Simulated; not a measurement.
This script for a ladder of methods at one geometry of CH3FSSi, SMILES F[SiH]1CS1 with the program, Python API holds a mistake.

`methods_ch3fssi.py`
```python
import warnings

import dft as az
from ase import Atoms

warnings.simplefilter('ignore', az.DeckWarning)

atoms = Atoms(['F', 'Si', 'C', 'S', 'H', 'H', 'H'], positions=[
    (0.5899, -1.7085, -1.1842),
    (-0.3601, -0.8277, -0.1815),
    (0.0486, 0.9142, -0.0337),
    (1.0961, 0.1994, 1.1899),
    (-1.2691, -1.5911, 0.6884),
    (0.6295, 1.3621, -0.8503),
    (-0.6737, 1.5836, 0.3257),
])
molecule = az.Crystal.molecule_from_ase(atoms)

calc = molecule.calculation()
calc = calc.basis(gaussian='cc-pVDZ')
calc = calc.charge(0.5)

methods = ['mp2', 'ccsd', 'ccsd_t']
batch = az.Session.batch([calc.correlation(m).input() for m in methods])
reports = sorted(batch.plan().execute().molecular_reports, key=lambda each: each['member'])
print(f'Hartree-Fock reference {reports[0]["reference_energy_ev"] / 27.211386246:.6f} Ha')
best = reports[-1]['free_energy_ev'] - reports[-1]['reference_energy_ev']
for method, each in zip(methods, reports):
    gained = each['free_energy_ev'] - each['reference_energy_ev']
    print(f'{method:8s} total {each["free_energy_ev"] / 27.211386246:.6f} Ha  correlation {gained:9.4f} eV  ({100 * gained / best:.1f} % of the last)')
```

```console
$ python methods_ch3fssi.py
Traceback (most recent call last):
  File "methods_ch3fssi.py", line 24, in <module>
    batch = az.Session.batch([calc.correlation(m).input() for m in methods])
  ...
dft.GaussianBasisError: member 0 of the batch: invalid value for `total_charge`: a molecule in open space takes a whole number
```
(Library frames cut from the traceback.)

Find the fault and give the corrected script.

The fault: a molecule's charge must be whole. The correction:

```diff
--- before
+++ after
@@ -18,5 +18,3 @@
 
-calc = molecule.calculation()
-calc = calc.basis(gaussian='cc-pVDZ')
-calc = calc.charge(0.5)
+calc = molecule.calculation().basis(gaussian='cc-pVDZ')
```

With that change:

Output of `python methods_ch3fssi.py`:
```text
Hartree-Fock reference -825.535379 Ha
mp2      total -826.087158 Ha  correlation  -15.0147 eV  (91.7 % of the last)
ccsd     total -826.120421 Ha  correlation  -15.9198 eV  (97.2 % of the last)
ccsd_t   total -826.137401 Ha  correlation  -16.3819 eV  (100.0 % of the last)
```

What to keep in mind:
- Total energies depend on the basis set; only differences at equal settings carry meaning.
- The geometry is a force-field or estimated start, not a minimum of this method, and the basis set is short of its limit. A lower total doesn't mark the better method: functionals have no common bound, and MP2 and coupled cluster aren't variational.
- Inner cores stay frozen, so this is valence correlation.
- For Al to Cl the sets with a tight d function, cc-pV(X+d)Z, are usual.

(Lines on the test bed's own set-up are left out of the output.)

Run times: of two timed runs behind this (inputs of 7 atoms; 1 unconverged or failed), the shorter lasted 0.3 s of wall time and the longer 4.8 s, on one thread of Intel Xeon 6975P-C (Granite Rapids). The hosts were shared, so the times are rough. The program was a development build.
